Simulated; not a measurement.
# AlClFHO: molecular dynamics

Aim: follow the molecule's vibrations and see whether its bonds hold. The start is relaxed first. Runs: 40 steps of 2 fs at constant energy, with velocities drawn for 300 K; 40 steps of 2 fs under a Langevin thermostat at 200 K; 166 steps of 1 fs under a Nosé-Hoover thermostat at 3000 K.

Program: an electronic-structure code. Level of theory: RKS B3LYP/def2-SVP. These are calculated values, not measurements.

## Step 1: Starting point

Bond lengths: Al1–O2 1.780 Å, O2–H3 1.010 Å, Al1–F4 1.690 Å, Al1–Cl5 2.230 Å. Angles: Al1–O2–H3 109.5°, O2–Al1–F4 120.0°, O2–Al1–Cl5 120.0°, F4–Al1–Cl5 120.0°.

Structure file:

```xyz
5

Al    0.0000    0.0000    0.0000
O     0.0000    0.0000    1.7800
H    -0.9095   -0.2814    2.1171
F     1.4635    0.0000   -0.8450
Cl   -1.9312    0.0000   -1.1150
```

## Step 2: Preparing the start

Input file input.yaml:

```yaml
crystal:
  periodic: [false, false, false]
  atoms:
    - { symbol: Al, position_ang: [0.0, 0.0, 0.0] }
    - { symbol: O, position_ang: [0.0, 0.0, 1.78] }
    - { symbol: H, position_ang: [-0.9095, -0.2814, 2.1171] }
    - { symbol: F, position_ang: [1.4635, 0.0, -0.845] }
    - { symbol: Cl, position_ang: [-1.9312, 0.0, -1.115] }
basis:
  gaussian: { orbitals: def2-SVP }
hamiltonian:
  xc: b3lyp
relax:
  f_tol: 0.02
  max_steps: 40
```

Started as:

```sh
$ dft run input.yaml --threads 1 --pin off --max-ram 2048MiB --backend cpu --events-out ev --progress --plain --runs-dir out
```

The program printed (excerpt; [...] marks lines left out):

```text
Warning: RAYON_NUM_THREADS=1 ignored (pool sized by the plan → 1); use --threads N
[...]
Functional definition: B3LYP
[...]
670 factors; integrals over basis functions are off by at most 4.6e-4 eV
[...]
mean field -23895.84914942 eV, -878.1562590529 hartree, gradient 7.0e-5 eV, S^2 0.000000; 0 other end points of the search recorded, 0 dependent functions left out
[...]
reference -23895.84936977 eV, -878.1562671507 hartree; 24, 24 occupied and 45, 45 virtual orbitals, 670 factors
relax step   1: F+E_penalty+E_count = -23895.84914942 eV  Δ(F+E_penalty+E_count) = +0.000e0 eV  max|allowed force component| = 1.775e0 eV/Å  Δτ_max = 0.0000 Å  (25 SCF iters, accepted)
[...]
relax step   7: F+E_penalty+E_count = -23896.20210509 eV  Δ(F+E_penalty+E_count) = -1.095e-3 eV  max|allowed force component| = 8.298e-2 eV/Å  Δτ_max = 0.0261 Å  (28 SCF iters, accepted)
[...]
relax step   8: F+E_penalty+E_count = -23896.20226771 eV  Δ(F+E_penalty+E_count) = -1.626e-4 eV  max|allowed force component| = 8.062e-3 eV/Å  Δτ_max = 0.0042 Å  (23 SCF iters, accepted)
670 factors; integrals over basis functions are off by at most 3.9e-4 eV
mean field -23896.20226771 eV, -878.1692359108 hartree, gradient 1.9e-5 eV, S^2 0.000000; 1 other end points of the search recorded, 0 dependent functions left out
[...]
reference -23896.20248177 eV, -878.1692437772 hartree; 24, 24 occupied and 45, 45 virtual orbitals, 670 factors
Total energy: -23896.20248177 eV, -878.1692437772 hartree
Atom 0 at    -0.070311    -0.029213    -0.016571 Å, force    -0.002781    -0.000807     0.003211 eV/Å
Atom 1 at    -0.057088    -0.118444     1.665666 Å, force     0.008062     0.000457    -0.006846 eV/Å
Atom 2 at    -0.818160    -0.170063     2.249733 Å, force    -0.005013     0.000029     0.001796 eV/Å
Atom 3 at     1.384623     0.050280    -0.797987 Å, force    -0.000672     0.000161     0.002158 eV/Å
Atom 4 at    -1.816263    -0.013960    -1.163740 Å, force     0.000403     0.000160    -0.000319 eV/Å
Dipole moment:    -0.336961    -0.026210     0.325645 e Å
```

Run time: 17 s. Hardware: 1 thread of Arm Neoverse V2, shared host; peak memory 0.16 GiB.

The steps of the relaxation:

```
step  energy from step 1 (eV)  largest force component (eV/Å)
   1                   0.0000                          1.7747
   2                  -0.2428                          1.5483
   3                  -0.2853                          1.4076
   4                  -0.3326                          0.7223
   5                  -0.3476                          0.2544
   6                  -0.3519                          0.1854
   7                  -0.3530                          0.0830
   8                  -0.3531                          0.0081
```

Step 1 is the start.

After: Bond lengths: Al1–O2 1.685 Å, O2–H3 0.961 Å, Al1–F4 1.653 Å, Al1–Cl5 2.089 Å. Angles: Al1–O2–H3 127.1°, O2–Al1–F4 117.9°, O2–Al1–Cl5 123.7°, F4–Al1–Cl5 118.4°.

## Step 3: Run 1

40 steps of 2 fs at constant energy, with velocities drawn for 300 K, from the relaxed start.

Input file input.yaml:

```yaml
crystal:
  periodic: [false, false, false]
  atoms:
    - { symbol: Al, position_ang: [-0.070311, -0.029213, -0.016571] }
    - { symbol: O, position_ang: [-0.057088, -0.118444, 1.665666] }
    - { symbol: H, position_ang: [-0.81816, -0.170063, 2.249733] }
    - { symbol: F, position_ang: [1.384623, 0.05028, -0.797987] }
    - { symbol: Cl, position_ang: [-1.816263, -0.01396, -1.16374] }
basis:
  gaussian: { orbitals: def2-SVP }
hamiltonian:
  xc: b3lyp
md:
  timestep: 2.0
  n_steps: 40
  ensemble: nve
  temperature: 300.0
  initial_velocities: maxwell_boltzmann
  seed: 58597
```

Started as:

```sh
$ dft run input.yaml --threads 1 --pin off --max-ram 2048MiB --backend cpu --events-out ev --progress --plain --runs-dir out
```

The program printed (excerpt; [...] marks lines left out):

```text
Warning: RAYON_NUM_THREADS=1 ignored (pool sized by the plan → 1); use --threads N
[...]
[... 1 set-up line as earlier in the session ...]
[...]
668 factors; integrals over basis functions are off by at most 3.9e-4 eV
[...]
mean field -23896.20227956 eV, -878.1692363462 hartree, gradient 6.9e-6 eV, S^2 0.000000; 0 other end points of the search recorded, 0 dependent functions left out
[...]
reference -23896.20249418 eV, -878.1692442333 hartree; 24, 24 occupied and 45, 45 virtual orbitals, 668 factors
md step     0: t =     0.00 fs  T =   300.0 K  F+E_penalty+E_count = -23896.20227956 eV  E_kin = 0.116334 eV  conserved = -23896.08594556 eV  (25 SCF iters)
[...]
md step    10: t =    20.00 fs  T =   119.9 K  F+E_penalty+E_count = -23896.12093169 eV  E_kin = 0.046493 eV  conserved = -23896.07443850 eV  (28 SCF iters)
[...]
md step    20: t =    40.00 fs  T =   131.4 K  F+E_penalty+E_count = -23896.13224453 eV  E_kin = 0.050965 eV  conserved = -23896.08127913 eV  (28 SCF iters)
[...]
md step    30: t =    60.00 fs  T =   135.1 K  F+E_penalty+E_count = -23896.13267904 eV  E_kin = 0.052371 eV  conserved = -23896.08030775 eV  (28 SCF iters)
[...]
md step    39: t =    78.00 fs  T =   202.1 K  F+E_penalty+E_count = -23896.15915883 eV  E_kin = 0.078372 eV  conserved = -23896.08078664 eV  (28 SCF iters)
[...]
md step    40: t =    80.00 fs  T =   190.8 K  F+E_penalty+E_count = -23896.14866330 eV  E_kin = 0.073999 eV  conserved = -23896.07466442 eV  (26 SCF iters)
Total energy: -23896.14887891 eV, -878.1672739084 hartree
Atom 0 at    -0.066503    -0.040028     0.017913 Å, force    -0.079585     0.117939    -1.229659 eV/Å
Atom 1 at    -0.059080    -0.099492     1.676254 Å, force     1.048917     0.286970    -0.415691 eV/Å
Atom 2 at    -0.695045    -0.379068     2.301306 Å, force    -1.011009    -0.352435     0.991319 eV/Å
Atom 3 at     1.369152     0.049333    -0.825412 Å, force    -0.304623    -0.016023     0.327153 eV/Å
Atom 4 at    -1.813472    -0.007831    -1.181533 Å, force     0.346299    -0.036452     0.326879 eV/Å
Dipole moment:    -0.273270    -0.125779     0.424371 e Å
```

Run time: 69 s. Hardware: 1 thread of Arm Neoverse V2, shared host; peak memory 0.12 GiB.

## Step 4: The trajectory

The trajectory, every 2 steps (energies from step 0):

```
time (fs)  T (K)  potential energy change (meV/atom)  total energy change (meV/atom)
      0.0    300                                 0.0                            0.00
      4.0    237                                 5.0                            0.10
      8.0    137                                13.4                            0.79
     12.0    136                                13.4                            0.66
     16.0    160                                12.5                            1.62
     20.0    120                                16.3                            2.30
     24.0     51                                21.3                            2.01
     28.0     46                                22.2                            2.49
     32.0    101                                17.2                            1.76
     36.0    143                                13.0                            0.84
     40.0    131                                14.0                            0.93
     44.0    138                                12.8                            0.16
     48.0    176                                 9.7                            0.11
     52.0    179                                 9.9                            0.53
     56.0    151                                12.0                            0.40
     60.0    135                                13.9                            1.13
     64.0    148                                12.6                            0.83
     68.0    166                                11.9                            1.48
     72.0    187                                10.2                            1.35
     76.0    187                                10.6                            1.86
     80.0    191                                10.7                            2.26
```

time (fs), T (K) and a bar:
```
      0.0        300 ##############################
      4.0        237 #######################
      6.0        168 ##############
     10.0        108 #######
     14.0        154 #############
     18.0        161 ##############
     20.0        120 #########
     24.0         51 #
     28.0         46 
     32.0        101 #######
     34.0        132 ##########
     38.0        131 ##########
     42.0        115 ########
     46.0        132 ##########
     48.0        176 ###############
     52.0        179 ################
     56.0        151 ############
     60.0        135 ###########
     62.0        128 ##########
     66.0        154 #############
     70.0        175 ###############
     74.0        196 ##################
     76.0        187 #################
     80.0        191 #################
```

## Step 5: Positions and forces

Positions (Å) and forces (eV/Å):

```xyz
5
time_fs=10.0 T=108 dE=0.0843
Al   -0.068   -0.023    0.011   -0.509    0.058   -1.922
O    -0.051   -0.128    1.630   -0.612   -0.006    2.729
H    -0.624   -0.089    2.422    0.650   -0.077   -1.013
F     1.373    0.048   -0.790    0.119    0.011   -0.058
Cl   -1.820   -0.015   -1.178    0.351    0.015    0.263
5
time_fs=20.0 T=120 dE=0.0813
Al   -0.081   -0.016   -0.010   -0.349   -0.126    0.928
O    -0.043   -0.139    1.673    0.784   -0.070   -2.116
H    -0.440   -0.036    2.507   -0.782    0.153    1.247
F     1.368    0.045   -0.786    0.238    0.021   -0.169
Cl   -1.816   -0.016   -1.185    0.110    0.022    0.110
5
time_fs=30.0 T=84 dE=0.0881
Al   -0.104   -0.012   -0.009    0.706   -0.123    1.020
O    -0.024   -0.146    1.683   -0.211    0.222   -0.317
H    -0.425    0.015    2.550    0.131   -0.123   -0.786
F     1.371    0.044   -0.789   -0.416   -0.002    0.146
Cl   -1.809   -0.017   -1.190   -0.209    0.027   -0.063
5
time_fs=40.0 T=131 dE=0.0700
Al   -0.106   -0.013    0.019    0.529   -0.009   -1.509
O    -0.002   -0.146    1.649   -0.436    0.188    1.823
H    -0.538    0.045    2.435    0.331   -0.219   -0.592
F     1.356    0.043   -0.785   -0.374    0.003    0.150
Cl   -1.806   -0.016   -1.196   -0.050    0.037    0.128
5
time_fs=50.0 T=170 dE=0.0617
Al   -0.093   -0.014    0.009   -0.681   -0.129   -0.151
O     0.015   -0.142    1.673    0.778   -0.080   -0.540
H    -0.683   -0.003    2.281   -1.034    0.119    1.032
F     1.328    0.042   -0.777    0.926    0.056   -0.547
Cl   -1.806   -0.015   -1.198    0.011    0.035    0.206
5
time_fs=60.0 T=135 dE=0.0696
Al   -0.097   -0.020   -0.009    0.044   -0.152    1.261
O     0.018   -0.131    1.720   -1.125    0.124   -0.754
H    -0.827   -0.127    2.220    0.757   -0.031   -0.273
F     1.339    0.043   -0.793    0.515    0.044   -0.301
Cl   -1.805   -0.013   -1.196   -0.191    0.015    0.068
5
time_fs=70.0 T=175 dE=0.0567
Al   -0.099   -0.031    0.009    1.143    0.050   -0.309
O    -0.010   -0.113    1.710   -1.135   -0.230    0.088
H    -0.825   -0.283    2.239    0.923    0.227   -0.476
F     1.372    0.047   -0.821   -0.878   -0.033    0.552
Cl   -1.809   -0.010   -1.191   -0.053   -0.014    0.145
5
time_fs=80.0 T=191 dE=0.0536
Al   -0.067   -0.040    0.018   -0.080    0.118   -1.230
O    -0.059   -0.100    1.676    1.049    0.287   -0.416
H    -0.695   -0.379    2.301   -1.011   -0.352    0.991
F     1.369    0.049   -0.825   -0.305   -0.016    0.327
Cl   -1.813   -0.008   -1.181    0.346   -0.036    0.327
```

Reading of run 1. The temperature starts at 300 K and averages 159 K in the second half, where it ranges from 115 to 202 K; a mean near half the start is what vibrations about a minimum give, since they share energy equally between motion and strain. The total energy strays from its start by at most 2.58 meV/atom, 22 % of the mean kinetic energy, which is poor: the step of 2 fs is too long for the fastest motion. No bond forms or breaks.

## Step 6: Run 2

40 steps of 2 fs under a Langevin thermostat at 200 K, from the relaxed start.

input.yaml, as its differences from that of step 3:

```diff
@@ -15,5 +15,6 @@
   n_steps: 40
-  ensemble: nve
-  temperature: 300.0
+  ensemble: nvt_langevin
+  temperature: 200.0
   initial_velocities: maxwell_boltzmann
-  seed: 58597
+  seed: 63823
+  friction: 0.02
```

Started as:

```sh
$ dft run input.yaml --threads 1 --pin off --max-ram 2048MiB --backend cpu --events-out ev --progress --plain --runs-dir out
```

The program printed (excerpt; [...] marks lines left out):

```text
Warning: RAYON_NUM_THREADS=1 ignored (pool sized by the plan → 1); use --threads N
[...]
[... 1 set-up line as earlier in the session ...]
[...]
668 factors; integrals over basis functions are off by at most 3.9e-4 eV
[...]
mean field -23896.20227956 eV, -878.1692363462 hartree, gradient 6.9e-6 eV, S^2 0.000000; 0 other end points of the search recorded, 0 dependent functions left out
[...]
reference -23896.20249418 eV, -878.1692442333 hartree; 24, 24 occupied and 45, 45 virtual orbitals, 668 factors
md step     0: t =     0.00 fs  T =   160.0 K  F+E_penalty+E_count = -23896.20227956 eV  E_kin = 0.103408 eV  (25 SCF iters)
[...]
md step    10: t =    20.00 fs  T =   153.8 K  F+E_penalty+E_count = -23896.15874415 eV  E_kin = 0.099400 eV  (28 SCF iters)
[...]
md step    20: t =    40.00 fs  T =   214.2 K  F+E_penalty+E_count = -23896.16277748 eV  E_kin = 0.138415 eV  (28 SCF iters)
[...]
md step    30: t =    60.00 fs  T =   357.3 K  F+E_penalty+E_count = -23896.18029264 eV  E_kin = 0.230953 eV  (28 SCF iters)
[...]
md step    39: t =    78.00 fs  T =   311.7 K  F+E_penalty+E_count = -23896.12555796 eV  E_kin = 0.201473 eV  (29 SCF iters)
[...]
md step    40: t =    80.00 fs  T =   309.7 K  F+E_penalty+E_count = -23896.15406407 eV  E_kin = 0.200173 eV  (26 SCF iters)
Total energy: -23896.15427966 eV, -878.1674723825 hartree
Atom 0 at    -0.169977    -0.158933    -0.104975 Å, force    -0.465554     0.314390     0.049442 eV/Å
Atom 1 at     0.093962    -0.110324     1.558594 Å, force     0.342943    -0.000500    -0.479436 eV/Å
Atom 2 at    -0.497297    -0.454757     2.213331 Å, force    -0.502664    -0.201381     0.644256 eV/Å
Atom 3 at     1.165368     0.165618    -1.004882 Å, force     0.230444    -0.031465    -0.382240 eV/Å
Atom 4 at    -2.063267    -0.318376    -1.026071 Å, force     0.394830    -0.081044     0.167978 eV/Å
Dipole moment:    -0.268894    -0.232013     0.330890 e Å
```

Run time: 69 s. Hardware: 1 thread of Arm Neoverse V2, shared host; peak memory 0.12 GiB.

## Step 7: What the atoms did

One step in 2; energies are changes from step 0:

| time (fs) | T (K) | potential energy change (meV/atom) |
| --- | --- | --- |
| 0.0 | 160 | 0.0 |
| 4.0 | 142 | 4.5 |
| 8.0 | 123 | 5.6 |
| 12.0 | 137 | 7.7 |
| 16.0 | 173 | 7.4 |
| 20.0 | 154 | 8.7 |
| 24.0 | 130 | 13.4 |
| 28.0 | 184 | 10.9 |
| 32.0 | 161 | 12.8 |
| 36.0 | 221 | 9.7 |
| 40.0 | 214 | 7.9 |
| 44.0 | 221 | 7.0 |
| 48.0 | 319 | 4.3 |
| 52.0 | 341 | 2.9 |
| 56.0 | 372 | 2.6 |
| 60.0 | 357 | 4.4 |
| 64.0 | 324 | 6.4 |
| 68.0 | 326 | 7.7 |
| 72.0 | 346 | 6.7 |
| 76.0 | 229 | 10.1 |
| 80.0 | 310 | 9.6 |

time (fs), T (K) and a bar:
```
      0.0        160 #########
      4.0        142 #######
      6.0        113 ####
     10.0         73 
     14.0        116 ####
     18.0        133 ######
     20.0        154 ########
     24.0        130 ######
     28.0        184 ###########
     32.0        161 #########
     34.0        195 ############
     38.0        213 ##############
     42.0        246 #################
     46.0        258 ###################
     48.0        319 #########################
     52.0        341 ###########################
     56.0        372 ##############################
     60.0        357 #############################
     62.0        341 ###########################
     66.0        300 #######################
     70.0        343 ###########################
     74.0        253 ##################
     76.0        229 ################
     80.0        310 ########################
```

## Step 8: Frames from the trajectory

Positions (Å) and forces (eV/Å):

```xyz
5
time_fs=10.0 T=73 dE=0.0751
Al   -0.061   -0.039   -0.004    0.317    0.107   -1.222
O    -0.080   -0.107    1.660   -1.748    0.336    1.680
H    -0.951    0.042    2.138    1.697   -0.364   -0.764
F     1.392    0.050   -0.816   -0.334   -0.071    0.252
Cl   -1.812   -0.018   -1.155    0.067   -0.008    0.054
5
time_fs=20.0 T=154 dE=0.0435
Al   -0.055   -0.057   -0.017   -0.334    0.142    0.053
O    -0.110   -0.088    1.681    0.995   -0.163   -0.908
H    -0.901    0.134    2.144   -0.884    0.149    0.616
F     1.365    0.058   -0.854    0.081   -0.093    0.140
Cl   -1.818   -0.047   -1.162    0.141   -0.035    0.099
5
time_fs=30.0 T=186 dE=0.0545
Al   -0.073   -0.077   -0.028    0.022    0.225    0.520
O    -0.108   -0.097    1.688    0.990   -0.080   -1.494
H    -0.852   -0.002    2.264   -0.718    0.039    0.434
F     1.342    0.057   -0.903   -0.338   -0.131    0.484
Cl   -1.833   -0.080   -1.166    0.043   -0.053    0.056
5
time_fs=40.0 T=214 dE=0.0395
Al   -0.093   -0.091   -0.030    0.020    0.245   -0.240
O    -0.069   -0.105    1.656   -0.729   -0.088    0.673
H    -0.832   -0.139    2.277    0.919    0.025   -0.827
F     1.289    0.073   -0.940   -0.110   -0.111    0.372
Cl   -1.858   -0.108   -1.147   -0.100   -0.071    0.022
5
time_fs=50.0 T=343 dE=0.0246
Al   -0.112   -0.089   -0.042   -0.215    0.182   -0.296
O    -0.021   -0.102    1.629    0.823    0.062   -0.488
H    -0.685   -0.241    2.282   -0.717   -0.130    0.680
F     1.245    0.096   -0.960    0.213   -0.044    0.078
Cl   -1.900   -0.149   -1.118   -0.104   -0.069    0.027
5
time_fs=60.0 T=357 dE=0.0220
Al   -0.146   -0.111   -0.068    0.458    0.290    0.407
O     0.043   -0.101    1.616   -0.230   -0.233   -0.058
H    -0.578   -0.351    2.313    0.177    0.130   -0.297
F     1.222    0.130   -0.973   -0.072   -0.084    0.071
Cl   -1.945   -0.209   -1.085   -0.332   -0.103   -0.124
5
time_fs=70.0 T=343 dE=0.0529
Al   -0.164   -0.140   -0.083    0.408    0.405    0.121
O     0.083   -0.099    1.592   -1.008   -0.736    0.871
H    -0.538   -0.442    2.285    0.877    0.574   -1.020
F     1.196    0.151   -0.994   -0.215   -0.129    0.031
Cl   -2.005   -0.263   -1.050   -0.062   -0.114   -0.004
5
time_fs=80.0 T=310 dE=0.0482
Al   -0.170   -0.159   -0.105   -0.466    0.314    0.049
O     0.094   -0.110    1.559    0.343   -0.001   -0.479
H    -0.497   -0.455    2.213   -0.503   -0.201    0.644
F     1.165    0.166   -1.005    0.230   -0.032   -0.382
Cl   -2.063   -0.318   -1.026    0.395   -0.081    0.168
```

On run 2: Against a set 200 K the second half averages 309 K with a spread of 51 K. A step of 2 fs is long for atoms as light as 1 u, and this run prints no conserved energy by which to check it. No bond forms or breaks.

## Step 9: Run 3

166 steps of 1 fs under a Nosé-Hoover thermostat at 3000 K, starting from the last frame of an earlier run, with new velocities.

Input file input.yaml:

```yaml
crystal:
  periodic: [false, false, false]
  atoms:
    - { symbol: Al, position_ang: [-0.169977, -0.158933, -0.104975] }
    - { symbol: O, position_ang: [0.093962, -0.110324, 1.558594] }
    - { symbol: H, position_ang: [-0.497297, -0.454757, 2.213331] }
    - { symbol: F, position_ang: [1.165368, 0.165618, -1.004882] }
    - { symbol: Cl, position_ang: [-2.063267, -0.318376, -1.026071] }
basis:
  gaussian: { orbitals: def2-SVP }
hamiltonian:
  xc: b3lyp
md:
  timestep: 1.0
  n_steps: 166
  ensemble: nvt_nose_hoover
  temperature: 3000.0
  initial_velocities: maxwell_boltzmann
  seed: 515199
  nose_hoover: { tau: 20.0, chain_length: 5 }
```

Started as:

```sh
$ dft run input.yaml --threads 1 --pin off --max-ram 2048MiB --backend cpu --events-out ev --progress --plain --runs-dir out
```

The program printed (excerpt; [...] marks lines left out):

```text
Warning: RAYON_NUM_THREADS=1 ignored (pool sized by the plan → 1); use --threads N
[...]
[... 1 set-up line as earlier in the session ...]
[...]
668 factors; integrals over basis functions are off by at most 3.4e-4 eV
[...]
mean field -23896.15406428 eV, -878.1674644675 hartree, gradient 1.0e-5 eV, S^2 0.000000; 0 other end points of the search recorded, 0 dependent functions left out
[...]
reference -23896.15427986 eV, -878.1674723898 hartree; 24, 24 occupied and 45, 45 virtual orbitals, 668 factors
md step     0: t =     0.00 fs  T =  3000.0 K  F+E_penalty+E_count = -23896.15406428 eV  E_kin = 1.163340 eV  conserved = -23894.99072429 eV  (25 SCF iters)
[...]
md step    21: t =    21.00 fs  T =  3142.8 K  F+E_penalty+E_count = -23895.80009350 eV  E_kin = 1.218724 eV  conserved = -23894.99421824 eV  (28 SCF iters)
[...]
md step    42: t =    42.00 fs  T =  2842.0 K  F+E_penalty+E_count = -23894.56711695 eV  E_kin = 1.102070 eV  conserved = -23894.99284721 eV  (28 SCF iters)
[...]
md step    63: t =    63.00 fs  T =  2832.5 K  F+E_penalty+E_count = -23895.07429906 eV  E_kin = 1.098386 eV  conserved = -23894.98544711 eV  (26 SCF iters)
[...]
md step    82: t =    82.00 fs  T =  3682.2 K  F+E_penalty+E_count = -23895.73327908 eV  E_kin = 1.427892 eV  conserved = -23894.99664726 eV  (29 SCF iters)
md step    83: t =    83.00 fs  T =  3030.0 K  F+E_penalty+E_count = -23895.49333522 eV  E_kin = 1.174967 eV  conserved = -23894.98309866 eV  (29 SCF iters)
```

(Part 1 of 2 ends here.)
